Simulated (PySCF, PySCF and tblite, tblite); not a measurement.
# C₃H₉GeOSi−: a path driven as pyramidal inversion, and NMR exchange

Aim: the barrier and rate of pyramidal inversion in C₃H₉GeOSi− (`C=C[CH2][GeH-][O][SiH3]`), and what it does to NMR lines.

Computed with tblite 0.8.0 (tight binding) and PySCF 2.14.0 (DFT, with response routines of our own); each step states its level. Atoms count from 0 throughout.

### 1 The molecule as given

15 atoms, charge -1, multiplicity 1; geometry from: force field or distance geometry start.

Bonds of the start (Å): C0–C1 1.35, C0–H6 1.09, C0–H7 1.08, C1–C2 1.49, C1–H8 1.07, C2–Ge3 1.95, C2–H10 1.10, C2–H9 1.11, Ge3–H11 1.55, Ge3–O4 1.79, O4–Si5 1.71, Si5–H12 1.48, Si5–H13 1.47, Si5–H14 1.47.

### 2 GFN2-xTB relaxation, start minimum

Job settings and geometry (Å):

```
{"job": {"xc": "GFN2-xTB", "basis": "xTB", "kind": "relax"}, "charge": -1, "multiplicity": 1}
C      1.909400     0.592400     0.925100
C      1.327200     0.933600    -0.245800
C      0.985800    -0.107500    -1.260800
Ge    -0.522700    -1.186400    -0.664300
O     -1.950400    -0.149900    -0.377500
Si    -2.160400    -0.109500     1.317600
H      2.158700     1.368500     1.642000
H      2.116100    -0.437900     1.171600
H      1.153500     1.973500    -0.453700
H      0.676200     0.400700    -2.202300
H      1.849000    -0.756800    -1.474100
H     -0.861500    -2.255800    -1.734500
H     -0.982300     0.496900     1.971700
H     -2.365400    -1.470300     1.836000
H     -3.337800     0.716400     1.644900
```

Started as:

```sh
OMP_NUM_THREADS=1 python ens_run.py task.json out
```

The driver reads the study from task.json and runs its stages one after another.

Standard output:

```text
step      E/eV     max force
  0    -514.92324    6.103
  1    -515.77590    4.218
  2    -516.34570    2.900
  3    -516.49480    0.721
  4    -516.52625    0.649
  5    -516.55707    0.610
  6    -516.58139    0.505
  7    -516.61810    0.615
  8    -516.65221    0.724
  9    -516.68504    0.502
 10    -516.71101    0.487
 11    -516.73858    0.565
 12    -516.77239    0.617
 13    -516.81309    0.755
 14    -516.85508    0.631
 15    -516.89360    0.517
 16    -516.92111    0.425
 17    -516.93978    0.373
 18    -516.95338    0.287
 19    -516.96072    0.199
 20    -516.96669    0.180
 21    -516.97243    0.199
 22    -516.97681    0.166
 23    -516.98058    0.154
 24    -516.98505    0.164
 25    -516.98978    0.207
 26    -516.99567    0.236
 27    -517.00125    0.173
 28    -517.00550    0.189
 29    -517.00911    0.178
 30    -517.01343    0.182
 31    -517.01849    0.202
 32    -517.02374    0.186
 33    -517.02887    0.173
 34    -517.03347    0.206
 35    -517.03761    0.188
 36    -517.04216    0.212
 37    -517.04683    0.216
 38    -517.05123    0.222
 39    -517.05490    0.283
 40    -517.05846    0.172
 41    -517.06350    0.108
 42    -517.06543    0.136
 43    -517.06773    0.112
 44    -517.06920    0.098
 45    -517.07094    0.110
 46    -517.07247    0.112
 47    -517.07423    0.191
 48    -517.07616    0.175
 49    -517.07854    0.142
 50    -517.08120    0.130
 51    -517.08253    0.106
 52    -517.08399    0.138
 53    -517.08525    0.141
 54    -517.08636    0.096
 55    -517.08719    0.093
 56    -517.08780    0.084
 57    -517.08848    0.073
 58    -517.08934    0.089
 59    -517.09071    0.143
 60    -517.09222    0.096
 61    -517.09332    0.081
 62    -517.09380    0.054
 63    -517.09410    0.080
 64    -517.09454    0.059
 65    -517.09527    0.077
 66    -517.09629    0.083
 67    -517.09702    0.084
 68    -517.09763    0.080
 69    -517.09810    0.048
 70    -517.09850    0.041
 71    -517.09892    0.061
 72    -517.09947    0.097
 73    -517.10029    0.114
 74    -517.10151    0.102
 75    -517.10316    0.110
 76    -517.10514    0.119
 77    -517.10721    0.105
 78    -517.10930    0.131
 79    -517.11191    0.141
 80    -517.11523    0.166
 81    -517.11822    0.148
 82    -517.11979    0.126
 83    -517.12112    0.149
 84    -517.12259    0.082
 85    -517.12331    0.050
 86    -517.12380    0.072
 87    -517.12425    0.058
 88    -517.12481    0.051
 89    -517.12541    0.061
 90    -517.12623    0.067
 91    -517.12708    0.081
 92    -517.12789    0.092
 93    -517.12870    0.083
 94    -517.12962    0.100
 95    -517.13077    0.102
 96    -517.13212    0.124
 97    -517.13358    0.108
 98    -517.13522    0.099
 99    -517.13711    0.113
100    -517.13911    0.108
101    -517.14099    0.117
102    -517.14228    0.141
103    -517.14428    0.176
104    -517.14613    0.124
105    -517.14937    0.110
106    -517.15033    0.095
107    -517.15212    0.088
108    -517.15302    0.129
109    -517.15377    0.123
110    -517.15463    0.080
111    -517.15548    0.063
112    -517.15605    0.071
113    -517.15677    0.094
114    -517.15775    0.106
115    -517.15903    0.114
116    -517.16071    0.112
117    -517.16257    0.120
118    -517.16397    0.146
119    -517.16617    0.151
120    -517.16817    0.135
121    -517.17081    0.179
122    -517.17231    0.115
123    -517.17356    0.114
124    -517.17508    0.096
125    -517.17651    0.098
126    -517.17938    0.136
127    -517.18000    0.279
128    -517.18217    0.151
129    -517.18329    0.093
130    -517.18470    0.052
131    -517.18641    0.088
132    -517.18728    0.106
133    -517.18812    0.096
134    -517.18892    0.111
135    -517.18935    0.065
136    -517.18977    0.037
137    -517.19060    0.078
138    -517.19093    0.068
139    -517.19147    0.043
140    -517.19182    0.040
141    -517.19214    0.053
142    -517.19246    0.049
143    -517.19272    0.045
144    -517.19289    0.032
145    -517.19302    0.038
146    -517.19317    0.037
147    -517.19334    0.046
148    -517.19347    0.036
149    -517.19358    0.025
150    -517.19368    0.034
151    -517.19380    0.032
152    -517.19395    0.034
153    -517.19413    0.036
154    -517.19431    0.033
155    -517.19445    0.031
156    -517.19457    0.038
157    -517.19470    0.042
158    -517.19488    0.046
159    -517.19505    0.033
160    -517.19517    0.057
161    -517.19525    0.022
162    -517.19530    0.017
163    -517.19535    0.013
164    -517.19538    0.015
165    -517.19543    0.016
166    -517.19547    0.012
167    -517.19550    0.012
168    -517.19553    0.012
169    -517.19557    0.016
170    -517.19560    0.017
171    -517.19563    0.012
172    -517.19566    0.012
173    -517.19568    0.010
174    -517.19570    0.011
175    -517.19573    0.012
176    -517.19575    0.013
177    -517.19578    0.013
178    -517.19581    0.011
179    -517.19584    0.011
180    -517.19587    0.014
181    -517.19591    0.017
182    -517.19595    0.018
183    -517.19600    0.022
184    -517.19606    0.021
185    -517.19611    0.016
186    -517.19616    0.018
187    -517.19620    0.015
188    -517.19625    0.017
189    -517.19629    0.016
190    -517.19634    0.019
191    -517.19638    0.021
192    -517.19641    0.015
193    -517.19643    0.015
194    -517.19645    0.013
195    -517.19646    0.010
196    -517.19647    0.007
197    -517.19647    0.003
198    -517.19648    0.005
199    -517.19648    0.005
200    -517.19648    0.007
201    -517.19649    0.006
202    -517.19649    0.005
203    -517.19650    0.005
204    -517.19650    0.006
205    -517.19650    0.006
206    -517.19651    0.006
207    -517.19651    0.005
208    -517.19651    0.004
209    -517.19652    0.006
210    -517.19652    0.006
211    -517.19653    0.006
212    -517.19653    0.003
213    -517.19653    0.003
```

Relaxing gained 2.273 eV and moved the atoms by 1.24 Å on average (rms).

### 3 Relaxed scan, inversion

Job settings and geometry (Å):

```
{"job": {"xc": "GFN2-xTB", "basis": "xTB", "coordinate": [["t", [11, 2, 4, 3], 0.3333333333333333], ["t", [2, 4, 11, 3], 0.3333333333333333], ["t", [4, 11, 2, 3], 0.3333333333333333]], "kind": "drive"}, "charge": -1, "multiplicity": 1}
C      2.734107     0.637676     0.475007
C      1.415942     0.624986     0.271896
C      0.729012     0.061801    -0.875270
Ge    -0.005874    -1.885967    -0.427484
O     -1.538791    -1.260391     0.649444
Si    -2.501457    -0.086280     1.040214
H      3.177837     1.009089     1.387213
H      3.422756     0.261284    -0.267920
H      0.767501     1.006814     1.055077
H     -0.154406     0.632806    -1.148896
H      1.386479    -0.050568    -1.740042
H     -0.861784    -1.870158    -1.964460
H     -1.920152     0.786733     2.089607
H     -3.738545    -0.673684     1.607967
H     -2.917040     0.813848    -0.056486
```

Standard output:

```text
point  coordinate     E/eV
  0     42.700     -517.04243
  1     27.900     -516.72529
  2     13.300     -516.67633
  3     -0.000     -516.67835
  4    -13.000     -516.67051
  5    -27.400     -516.70040
  6    -42.500     -517.00102
  7    -52.000     -517.14137
```

The highest point is number 4, 8.6 kcal/mol above the first.

### 4 Nudged elastic band, leg 1

Changed since step 3:

```diff
@@ -1,2 +1,2 @@
-{"job": {"xc": "GFN2-xTB", "basis": "xTB", "coordinate": [["t", [11, 2, 4, 3], 0.3333333333333333], ["t", [2, 4, 11, 3], 0.3333333333333333], ["t", [4, 11, 2, 3], 0.3333333333333333]], "kind": "drive"}, "charge": -1, "multiplicity": 1}
+{"job": {"xc": "GFN2-xTB", "basis": "xTB", "kind": "neb"}, "charge": -1, "multiplicity": 1}
 C      2.734107     0.637676     0.475007
```

Standard output:

```text
image   E - E0 / eV
  0       0.0000
  1       0.0168
  2       0.0415
  3       0.2540
  4       0.5165
  5       0.0718
  6       0.0285
```

The run did not converge, so its numbers are no properties of the molecule.

### 5 Saddle search, leg 1

Job settings and geometry (Å):

```
{"job": {"xc": "GFN2-xTB", "basis": "xTB", "kind": "saddle"}, "charge": -1, "multiplicity": 1}
C      2.546136     0.359670     0.353254
C      1.282810     0.553068    -0.017020
C      0.704391     0.191449    -1.307723
Ge    -0.397261    -1.613731    -1.119989
O     -1.848977    -0.700745     0.186602
Si    -2.642588     0.122736     1.256931
H      2.895573     0.590132     1.348614
H      3.273875    -0.056055    -0.325931
H      0.582371     0.962654     0.702805
H     -0.026362     0.932811    -1.639269
H      1.460132     0.025635    -2.073330
H      0.973202    -2.597880    -2.288594
H     -1.779625     0.690437     2.324919
H     -3.650220    -0.726693     1.943503
H     -3.373458     1.266511     0.655229
```

Standard output:

```text
step      E/eV     max force
  0    -516.67051   0.1473
  1    -516.67849   0.0734
  2    -516.68076   0.1366
  3    -516.68037   0.0497
  4    -516.68158   0.0550
  5    -516.68223   0.0351
  6    -516.68280   0.0249
  7    -516.68310   0.0352
  8    -516.68196   0.1353
  9    -516.68326   0.0198
 10    -516.68336   0.0282
 11    -516.68351   0.0142
 12    -516.68358   0.0200
 13    -516.68365   0.0086
 14    -516.68330   0.0734
 15    -516.68369   0.0137
 16    -516.68378   0.0032
lowest wavenumbers (cm-1): -248.9 25.0 32.8 59.1 75.2 98.2
```

Point group C1; 1 imaginary mode, 249i cm⁻¹, carried by H11. Steps downhill from it reached both ends.

### 6 Shieldings, start: PBE0/pcSseg-1

Job settings and geometry (Å):

```
{"job": {"kind": "nmr", "xc": "PBE0", "basis": "pcSseg-1", "pop": false}, "charge": -1, "multiplicity": 1}
C      2.734107     0.637676     0.475007
C      1.415942     0.624986     0.271896
C      0.729012     0.061801    -0.875270
Ge    -0.005874    -1.885967    -0.427484
O     -1.538791    -1.260391     0.649444
Si    -2.501457    -0.086280     1.040214
H      3.177837     1.009089     1.387213
H      3.422756     0.261284    -0.267920
H      0.767501     1.006814     1.055077
H     -0.154406     0.632806    -1.148896
H      1.386479    -0.050568    -1.740042
H     -0.861784    -1.870158    -1.964460
H     -1.920152     0.786733     2.089607
H     -3.738545    -0.673684     1.607967
H     -2.917040     0.813848    -0.056486
```

Standard output:

```text
coarse grid: 56800 points
cycle   1  E = -2560.4199942375  dE = -4.124e-01  |g| = 1.220e+00  |ddm| = 3.527e+00
cycle   2  E = -2559.7879068445  dE =  6.321e-01  |g| = 2.078e+00  |ddm| = 3.296e+00
cycle   3  E = -2560.6062943151  dE = -8.184e-01  |g| = 4.080e-01  |ddm| = 2.779e+00
cycle   4  E = -2560.6348743592  dE = -2.858e-02  |g| = 1.076e-01  |ddm| = 3.934e-01
cycle   5  E = -2560.6367040981  dE = -1.830e-03  |g| = 2.468e-02  |ddm| = 1.336e-01
cycle   6  E = -2560.6368568103  dE = -1.527e-04  |g| = 8.779e-03  |ddm| = 3.767e-02
cycle   7  E = -2560.6368736171  dE = -1.681e-05  |g| = 3.051e-03  |ddm| = 9.974e-03
cycle   8  E = -2560.6368762328  dE = -2.616e-06  |g| = 5.549e-04  |ddm| = 3.653e-03
final grid: 118144 points
cycle   9  E = -2560.6368514904  dE = -1.422e-08  |g| = 7.697e-04  |ddm| = 2.262e-03
cycle  10  E = -2560.6368513218  dE =  1.686e-07  |g| = 1.151e-03  |ddm| = 1.372e-03
cycle  11  E = -2560.6368516102  dE = -2.884e-07  |g| = 1.384e-04  |ddm| = 8.775e-04
cycle  12  E = -2560.6368516142  dE = -4.020e-09  |g| = 1.108e-05  |ddm| = 1.197e-04
cycle  13  E = -2560.6368516142  dE = -1.683e-11  |g| = 6.795e-06  |ddm| = 1.779e-05
converged SCF energy = -2560.6368516142

GIAO shielding tensors (ppm)
atom      isotropic    diamagn.    paramagn.     s11        s22        s33       span
  0 C       89.264     252.636    -163.372    -10.261    123.597    154.457    164.718
  1 C       25.564     255.095    -229.531   -111.034     24.922    162.804    273.839
  2 C      142.403     249.543    -107.140    116.167    150.519    160.522     44.355
  3 Ge    1248.718    2752.228   -1503.510    835.000   1382.397   1528.758    693.759
  4 O      327.242     399.680     -72.437    234.104    348.888    398.735    164.631
  5 Si     416.082     879.466    -463.383    356.131    364.453    527.664    171.533
  6 H       27.487      30.586      -3.099     24.328     26.268     31.866      7.539
  7 H       27.312      31.701      -4.389     24.563     26.151     31.222      6.659
  8 H       24.761      33.663      -8.902     21.471     23.720     29.092      7.622
  9 H       28.525      33.168      -4.643     25.295     28.469     31.811      6.516
 10 H       30.336      32.862      -2.526     26.035     30.221     34.751      8.716
 11 H       24.314      27.802      -3.487     19.695     22.670     30.578     10.882
 12 H       26.539      30.569      -4.030     23.099     24.836     31.680      8.581
 13 H       26.587      28.946      -2.360     23.061     24.288     32.411      9.349
 14 H       26.564      30.403      -3.839     23.539     24.695     31.458      7.919
```

It took 20 s on 1 thread of Arm Neoverse V2, shared host; peak memory 0.78 GiB.

This run: HOMO -1.07 eV, LUMO 4.10 eV.

[end of part 1 of 2]
